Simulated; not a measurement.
# YNiC2: the cost of one run

Method: DFT, LDA, PAW with the program's default frozen-core files, scalar-relativistic.

## Step 1: Starting point

Symmetry: Amm2, No. 38, orthorhombic system. The conventional cell has a = 3.611 Å, b = 4.486 Å, c = 5.982 Å, α = 90.00°, β = 90.00°, γ = 90.00°. Y (site symmetry mm2) is surrounded by 8 C at 2.64 to 2.67 Å and 6 Ni at 2.95 Å. Ni (site symmetry mm2) is surrounded by 4 C at 1.93 to 1.98 Å. C (site symmetry m) has 1 C at 1.37 Å and 2 Ni at 1.93 to 1.98 Å as nearest neighbours.

Coordinates:

```
CELL_PARAMETERS angstrom
3.61052 0.00000 0.00000
0.00000 2.24280 2.99123
0.00000 -2.24280 2.99123
ATOMIC_POSITIONS crystal
Y 0.00000 0.00314 0.00314
Ni 0.50000 0.61343 0.61343
C 0.50000 0.45584 0.15059
C 0.50000 0.15059 0.45584
```

Atoms are numbered in the order of the input: Y1, Ni2, C3, C4.

## Step 2: Free moments from the typed start, PAW

File input.yaml:

```yaml
crystal:
  lattice:
    - [3.61051776, 0.0, 0.0]
    - [0.0, 2.24279581, 2.99123466]
    - [0.0, -2.24279581, 2.99123466]
  atoms:
    - { symbol: "Y", position: [0.0, 0.00313647, 0.00313647], spin: 0.6 }
    - { symbol: Ni, position: [0.5, 0.61343209, 0.61343209], spin: 1.5 }
    - { symbol: C, position: [0.5, 0.45584038, 0.15059106] }
    - { symbol: C, position: [0.5, 0.15059106, 0.45584038] }
magnetization:
  spin_polarized: true
kpoints:
  mp_grid: { grid: [9, 9, 9] }
scf:
  occupations: { method: fermi_dirac, width: 0.1 }
  lower_state_search: "off"
hamiltonian:
  xc: lda
  pseudopotentials: { kind: paw }
output:
  forces: true
  stress: true
  eigenvalues: true
  populations: true
  dos: { projected: true, de: 0.1, e_range: [-8, 5] }
  write_density: true
  write_potential: true
  elf: true
  volumetric_format: npy
```

Started as:

```bash
> dft run input.yaml --threads 2 --pin off --max-ram 6144MiB --backend cpu --events-out ev --progress --plain --runs-dir out
```

Q: Estimate wall time and peak memory on 2 threads of Arm Neoverse V1, shared host.

About 34 s, with a peak of 0.51 GiB.
